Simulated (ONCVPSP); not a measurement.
# Br: generating and testing an ONCV potential

Aim: build the potential from the settings below, then test how well it stands in for the atom: other configurations, scattering, ghost states and the plane-wave cutoff that it needs.

Program: ONCVPSP 4.0.1. Reference atom: PBEsol, scalar-relativistic, spherical and spin-unpolarised. All values are calculated.

## (1) Settings

The settings as typed:

- element: bromine (Br, Z = 35)
- type: optimised norm-conserving Vanderbilt (ONCV)
- frozen core: [Ar] 3d10
- valence charge: 7
- reference configuration: 4s1.75 4p5.25
- partial waves: 4s: rc 1.10 bohr, ncon 3, nbas 7, qcut 5.4 1/bohr, 2 projectors, debl 1.8 Ha; 4p: rc 1.40 bohr, ncon 5, nbas 10, qcut 6.6 1/bohr, 2 projectors, debl 1 Ha
- local potential: polynomial inside 1.00 bohr (lpopt 5, dvloc0 0 Ha)
- core correction: Teter function, fcfact 2.5, rcfact 1.05

## (2) Generating the potential

Br.dat reads:

```
# ATOM AND REFERENCE CONFIGURATION
# atsym  z   nc   nv     iexc    psfile
  Br 35.00    6    2  -116133      upf
#
#   n    l    f
    1    0    2.00
    2    0    2.00
    2    1    6.00
    3    0    2.00
    3    1    6.00
    3    2   10.00
    4    0    1.75
    4    1    5.25
#
# PSEUDOPOTENTIAL AND OPTIMIZATION
# lmax
    1
#
#   l,   rc,      ep,       ncon, nbas, qcut
    0    1.10    0.00    3    7    5.40
    1    1.40    0.00    5   10    6.60
#
# LOCAL POTENTIAL
# lloc, lpopt,  rc(5),   dvloc0
    4    5    1.00    0.00
#
# VANDERBILT-KLEINMAN-BYLANDER PROJECTORs
# l, nproj, debl
    0    2    1.80
    1    2    1.00
#
# MODEL CORE CHARGE
# icmod, fcfact, rcfact
    3    2.50    1.05
#
# LOG DERIVATIVE ANALYSIS
# epsh1, epsh2, depsh
   -2.00    5.00    0.02
#
# OUTPUT GRID
# rlmax, drl
    6.00    0.01
#
# TEST CONFIGURATIONS
# ncnf
    4
# nvcnf
#   n    l    f
    2
    4    0    2.00
    4    1    5.00
#
    2
    4    0    2.00
    4    1    4.00
#
    2
    4    0    2.00
    4    1    3.00
#
    2
    4    0    2.00
    4    1    2.00
#
```

The run is started by

```sh
oncvpsp.x < Br.dat > Br.out
```

The output, Br.out (without the consistency checks and plot data):

```text
ONCVPSP  (Optimized Norm-Conservinng Vanderbilt PSeudopotential)
scalar-relativistic version 4.0.1

#   n    l    f        energy (Ha)
    1    0    2.00    -4.8907518E+02
    2    0    2.00    -6.3657904E+01
    2    1    6.00    -5.6162247E+01
    3    0    2.00    -8.7475794E+00
    3    1    6.00    -6.3817227E+00
    3    2   10.00    -2.4660474E+00
    4    0    1.75    -7.4735901E-01
    4    1    5.25    -2.9429250E-01

Reference configufation results
  iterations    24
  all-electron total energy (Ha)   -2.60457623D+03

Begin loop to  construct optimized pseudo wave functions
and semi-local pseudopoentials for all angular momenta

   Wellstate for l =  0  n =  5
     eigenvalue =   1.0526
     asymptotic potential =   1.5526
     half-point radius =  2.7804

Calculating optimized projector #   1

 for l=   0

    Fraction of norm inside rc  0.148510
    Optimizing pswf for qcut=   5.40 a_B^-1,  ecut=  14.60 Ha
    Residual kinetic energy error=  7.73D-03 Ha

    Energy error per electron        Cutoff
         Ha          eV             Ha
         0.01000     0.27211        9.80
         0.00100     0.02721      113.64
         0.00010     0.00272      140.84
         0.00001     0.00027      243.37

Calculating optimized projector #   2

 for l=   0

    Fraction of norm inside rc  0.075859
    Optimizing pswf for qcut=   5.40 a_B^-1,  ecut=  14.60 Ha
    Residual kinetic energy error=  2.32D-03 Ha

    Energy error per electron        Cutoff
         Ha          eV             Ha
         0.01000     0.27211       10.94
         0.00100     0.02721       67.05
         0.00010     0.00272      184.86
         0.00001     0.00027      233.72

   Wellstate for l =  1  n =  5
     eigenvalue =   0.7057
     asymptotic potential =   1.2057
     half-point radius =  4.0379

Calculating optimized projector #   1

 for l=   1

    Fraction of norm inside rc  0.202083
    Optimizing pswf for qcut=   6.61 a_B^-1,  ecut=  21.85 Ha
    Residual kinetic energy error=  4.17D-04 Ha

    Energy error per electron        Cutoff
         Ha          eV             Ha
         0.01000     0.27211        4.00
         0.00100     0.02721       12.24
         0.00010     0.00272      133.63
         0.00001     0.00027      171.45

Calculating optimized projector #   2

 for l=   1

    Fraction of norm inside rc  0.110143
    Optimizing pswf for qcut=   6.61 a_B^-1,  ecut=  21.85 Ha
    Residual kinetic energy error=  1.79D-03 Ha

    Energy error per electron        Cutoff
         Ha          eV             Ha
         0.01000     0.27211       12.69
         0.00100     0.02721       26.03
         0.00010     0.00272      182.48
         0.00001     0.00027      216.25

Construct Vanderbilt / Kleinmman-Bylander projectors

B matrix Hermiticity error, ll=   0
   1   2    1.4574E-04

  Orthonormal projector coefficients -7.0986E+01  7.8794E+00

B matrix Hermiticity error, ll=   1
   1   2    5.8246E-05

  Orthonormal projector coefficients -2.0542E+01  4.6124E+00

Model core correction analysis
  based on d2Exc/dn_idn_j

d2excae - all-electron derivatives

   -2.989093D-02   -2.396123D-02
   -2.396169D-02   -2.331441D-02

d2excps - pseudofunction derivatives with no core correction

   -3.664759D-02   -2.754869D-02
   -2.755031D-02   -2.513507D-02

rms 2nd derivative error    4.321901E-03

rmatch, rhocmatch    1.1479    2.1711

Teter function model core charge with specified parameters

d2excps - pseudofunction derivatives with core correction

   -3.419354D-02   -2.634428D-02
   -2.634551D-02   -2.452242D-02

rms 2nd derivative error    2.798806E-03

Pseudoatom total energy  -13.296614

Diagnostic tests using Vanderbilt-Kleinman-Bylander pseudopotentials
  1 or more projectors used as specified by nproj input data

   l    rcore       rmatch      e in        delta e   norm test  slope test

   0   1.1007880   1.1342103  -0.7473590  -0.0001059   0.9999785   1.0002863
run_diag: lschvkbbe ERROR   2   1   0  60  1.05264098E+00  8.97376881E-01
   0   1.1007880   1.1342103   1.0526410  -0.1552641   0.0014987   0.0063476

   1   1.4067629   1.4494753  -0.2942925   0.0000040   1.0000515   1.0000340
   1   1.4067629   1.4494753   0.7057075   0.0000184   1.0001704   1.0001704

 Testing for bound ghosts
   n   l    E NL Schr. Eq   E Basis Diag.   E Cutoff

       0                      -23.290582    213.72  WARNING - GHOST(-)
   1   0       -0.747465       -0.700733    213.72

       1                       -4.486295    251.45  WARNING - GHOST(-)
   2   1       -0.294289       -0.264896    251.45

 Testing for highly-localized positive-energy ghosts
       l    <radius>/rc     E Basis Diag.   E Cutoff

       0        0.370737        3.391313    213.72  WARNING - GHOST(+)

       0        0.882218       95.475075    213.72  WARNING - GHOST(+)

Test configuration 0

   n   l     f        eae           eps        diff
   1   0  2.0000 -489.07518026
   2   0  2.0000  -63.65790406
   2   1  6.0000  -56.16224655
   3   0  2.0000   -8.74757940
   3   1  6.0000   -6.38172274
   3   2 10.0000   -2.46604740
   4   0  1.7500   -0.74735901   -0.74746490   -1.06D-04
   4   1  5.2500   -0.29429250   -0.29428852    3.98D-06

    Total energies and differences
      AE_ref= -2.60457623D+03  AE_tst= -2.60457623D+03  dif=  0.00D+00
      PS_ref= -1.32966142D+01  PS_tst= -1.32966142D+01  dif= -1.78D-14
      PSP excitation error=  1.78D-14

Test configuration 1

   n   l     f        eae           eps        diff
   1   0  2.0000 -489.06024885
   2   0  2.0000  -63.64327771
   2   1  6.0000  -56.14769648
   3   0  2.0000   -8.73282064
   3   1  6.0000   -6.36704511
   3   2 10.0000   -2.45164107
   4   0  2.0000   -0.73990576   -0.73995054   -4.48D-05
   4   1  5.0000   -0.28867542   -0.28866852    6.91D-06

    Total energies and differences
      AE_ref= -2.60457623D+03  AE_tst= -2.60468926D+03  dif= -1.13D-01
      PS_ref= -1.32966142D+01  PS_tst= -1.34096721D+01  dif= -1.13D-01
      PSP excitation error=  2.75D-05

Test configuration 2

   n   l     f        eae           eps        diff
   1   0  2.0000 -489.47823197
   2   0  2.0000  -64.05788341
   2   1  6.0000  -56.56275447
   3   0  2.0000   -9.14512618
   3   1  6.0000   -6.77925783
   3   2 10.0000   -2.86325146
   4   0  2.0000   -1.11729592   -1.11756736   -2.71D-04
   4   1  4.0000   -0.64219935   -0.64239790   -1.99D-04

    Total energies and differences
      AE_ref= -2.60457623D+03  AE_tst= -2.60422792D+03  dif=  3.48D-01
      PS_ref= -1.32966142D+01  PS_tst= -1.29481739D+01  dif=  3.48D-01
      PSP excitation error= -1.32D-04

Test configuration 3

   n   l     f        eae           eps        diff
   1   0  2.0000 -489.96371858
   2   0  2.0000  -64.53685377
   2   1  6.0000  -57.04257011
   3   0  2.0000   -9.61954178
   3   1  6.0000   -7.25346493
   3   2 10.0000   -3.33630367
   4   0  2.0000   -1.53830252   -1.53902177   -7.19D-04
   4   1  3.0000   -1.03794256   -1.03855904   -6.16D-04

    Total energies and differences
      AE_ref= -2.60457623D+03  AE_tst= -2.60339109D+03  dif=  1.19D+00
      PS_ref= -1.32966142D+01  PS_tst= -1.21108057D+01  dif=  1.19D+00
      PSP excitation error= -6.66D-04

Test configuration 4

   n   l     f        eae           eps        diff
   1   0  2.0000 -490.50774223
   2   0  2.0000  -65.07078415
   2   1  6.0000  -57.57779104
   3   0  2.0000  -10.14628058
   3   1  6.0000   -7.77985636
   3   2 10.0000   -3.86092786
   4   0  2.0000   -1.99335586   -1.99464540   -1.29D-03
   4   1  2.0000   -1.46711913   -1.46828456   -1.17D-03

    Total energies and differences
      AE_ref= -2.60457623D+03  AE_tst= -2.60214127D+03  dif=  2.43D+00
      PS_ref= -1.32966142D+01  PS_tst= -1.08598868D+01  dif=  2.44D+00
      PSP excitation error= -1.76D-03
```

It took 3.5 s on 1 thread, shared host.

Partial waves on a coarse radial grid (AE all-electron, PS pseudo):

| r (bohr) | 4s AE | 4s PS | 4p AE | 4p PS |
| --- | --- | --- | --- | --- |
| 0.070 | 0.0956 | 0.0144 | 0.1860 | 0.0029 |
| 0.140 | 0.2605 | 0.0333 | 0.1604 | 0.0109 |
| 0.210 | 0.0562 | 0.0579 | -0.0267 | 0.0232 |
| 0.280 | -0.2115 | 0.0863 | -0.2077 | 0.0401 |
| 0.350 | -0.3836 | 0.1174 | -0.3143 | 0.0629 |
| 0.420 | -0.4297 | 0.1535 | -0.3399 | 0.0919 |
| 0.490 | -0.3737 | 0.1986 | -0.3018 | 0.1261 |
| 0.560 | -0.2525 | 0.2536 | -0.2220 | 0.1639 |
| 0.630 | -0.0974 | 0.3145 | -0.1186 | 0.2055 |
| 0.700 | 0.0682 | 0.3749 | -0.0053 | 0.2519 |
| 0.770 | 0.2289 | 0.4317 | 0.1086 | 0.3027 |
| 0.840 | 0.3755 | 0.4885 | 0.2171 | 0.3558 |
| 0.910 | 0.5032 | 0.5515 | 0.3168 | 0.4082 |
| 0.980 | 0.6101 | 0.6230 | 0.4057 | 0.4588 |
| 1.050 | 0.6963 | 0.6973 | 0.4832 | 0.5087 |
| 1.120 | 0.7631 | 0.7631 | 0.5493 | 0.5586 |
| 1.190 | 0.8120 | 0.8120 | 0.6045 | 0.6067 |
| 1.260 | 0.8450 | 0.8450 | 0.6494 | 0.6496 |
| 1.330 | 0.8643 | 0.8643 | 0.6848 | 0.6847 |
| 1.400 | 0.8718 | 0.8718 | 0.7116 | 0.7115 |
| 1.470 | 0.8693 | 0.8693 | 0.7307 | 0.7307 |
| 1.540 | 0.8587 | 0.8587 | 0.7430 | 0.7430 |
| 1.610 | 0.8415 | 0.8414 | 0.7494 | 0.7494 |
| 1.680 | 0.8190 | 0.8190 | 0.7506 | 0.7506 |
| 1.750 | 0.7925 | 0.7925 | 0.7475 | 0.7475 |
| 1.820 | 0.7631 | 0.7630 | 0.7406 | 0.7406 |

Densities times 4π (e/bohr³); a dash where the program caps the true core:

```csv
r (bohr),pseudo valence,true core,model core
0.070,0.08291,–,5.37
0.210,0.1969,–,4.93
0.350,0.3662,–,4.149
0.490,0.635,–,3.191
0.630,0.9949,–,2.232
0.770,1.362,–,1.41
0.910,1.699,10.33,0.7954
1.050,2.004,4.1,0.3943
1.190,2.179,1.658,0.1674
1.330,2.131,0.6893,0.05836
1.470,1.909,0.2937,0.01535
1.610,1.615,0.128,0.002466
1.750,1.317,0.05687,8.616e-05
```

## (3) Transferability, from the output's test configurations

The tests as a table, with energies relative to 4s1.75 4p5.25.

```csv
valence configuration,charge,ΔE all-electron (eV),error AE − PS (meV)
4s2 4p5,0,-3.076,+0.7
4s2 4p4,+1,9.478,-3.6
4s2 4p3,+2,32.249,-18
4s2 4p2,+3,66.259,-48
```

## (4) Logarithmic derivatives

Taken from the files of the generation run. The phase is arctan(r·R′/R) of the radial function R, unwrapped, with energies in Ha. A pole is an energy at which the radial function vanishes at the test radius. The pseudo phase is shifted by a multiple of π to meet the all-electron one at the reference energy. Levels narrower than the energy grid can be missing from the poles. The last column is the largest difference on the grid between −0.5 and +0.5 Ha.

```tsv
channel	radius (bohr)	reference (Ha)	poles AE	poles PS	window around the reference with phases within 0.05 rad (Ha)	largest difference near zero (rad)
s	1.11	-0.75	none	3.38	below 3.1	0.001
p	1.42	-0.29	4.43	4.50	the whole range	0.000
```

Phases (rad) along the scan:

```csv
E (Ha),s AE,s PS,p AE,p PS
-1.98,0.758,0.755,0.865,0.868
-1.62,0.641,0.640,0.721,0.723
-1.26,0.496,0.496,0.513,0.513
-0.90,0.319,0.319,0.218,0.218
-0.54,0.112,0.111,-0.150,-0.150
-0.18,-0.115,-0.115,-0.512,-0.512
0.18,-0.338,-0.339,-0.795,-0.795
0.54,-0.540,-0.540,-0.995,-0.995
0.90,-0.710,-0.710,-1.133,-1.133
1.26,-0.848,-0.849,-1.232,-1.232
1.62,-0.959,-0.960,-1.306,-1.306
1.98,-1.048,-1.050,-1.363,-1.363
2.34,-1.120,-1.126,-1.409,-1.408
2.70,-1.180,-1.194,-1.446,-1.445
3.06,-1.229,-1.271,-1.478,-1.477
3.42,-1.271,-1.840,-1.506,-1.504
3.78,-1.306,-4.351,-1.531,-1.529
4.14,-1.337,-4.420,-1.553,-1.551
4.50,-1.364,-4.457,-1.575,-1.571
4.86,-1.388,-4.486,-1.595,-1.590
```

## (5) Plane-wave cutoff and ghosts

Read off the output, the cutoffs (Ha) at which the residual kinetic energy of the hardest occupied pseudo-wave falls to 1 and 0.1 mHa per electron: 114 Ha and 141 Ha.

The program's own ghost test: GHOST(-) flagged for s at -633.8 eV, p at -122.1 eV; GHOST(+) flagged for s at 92.3 eV, s at 2598.0 eV.

Cutoff (Ha) at which the first wave of each channel reaches a given error (Ha per electron):

```
  error      s      p
1.0e-02    9.8    4.0
3.2e-03   56.9    9.3
1.0e-03  113.6   12.2
3.2e-04  129.9   36.6
1.0e-04  140.8  133.6
3.2e-05  179.0  159.4
1.0e-05  243.4  171.4
```

## (6) What came out

```
                                                quantity                             value
  cutoffs for 1 and 0.1 mHa per electron, occupied waves                 114 Ha and 141 Ha
                                            bound ghosts  s at -633.77 eV, p at -122.08 eV
                                          GHOST(+) flags          s at 92 eV, s at 2598 eV
                            largest test error (AE − PS)              -48 meV, for 4s2 4p2
largest phase difference near zero energy, channels read                         0.001 rad
 rms error of d²Exc/dn², without and with the model core                 4.32 and 2.80 mHa
```

**Reading.** A bound ghost (s, p) makes it unfit for use: electrons can fall into a state that the atom doesn't have. The worst unpolarised test, 4s2 4p2, is off by 48 meV on 66.3 eV; by total energies transferability rates as fair. That test lies far up in energy; among those under 40 eV, nearer to bonding, the largest error is 18 meV. It counts as very hard, with 114 Ha needed at the looser tolerance. At the looser tolerance the 4s wave is the slowest; 4p needs 12 Ha. Near zero energy the phases of the channels with partial waves agree within 0.001 rad. The program also flags highly localised states, GHOST(+) (s).
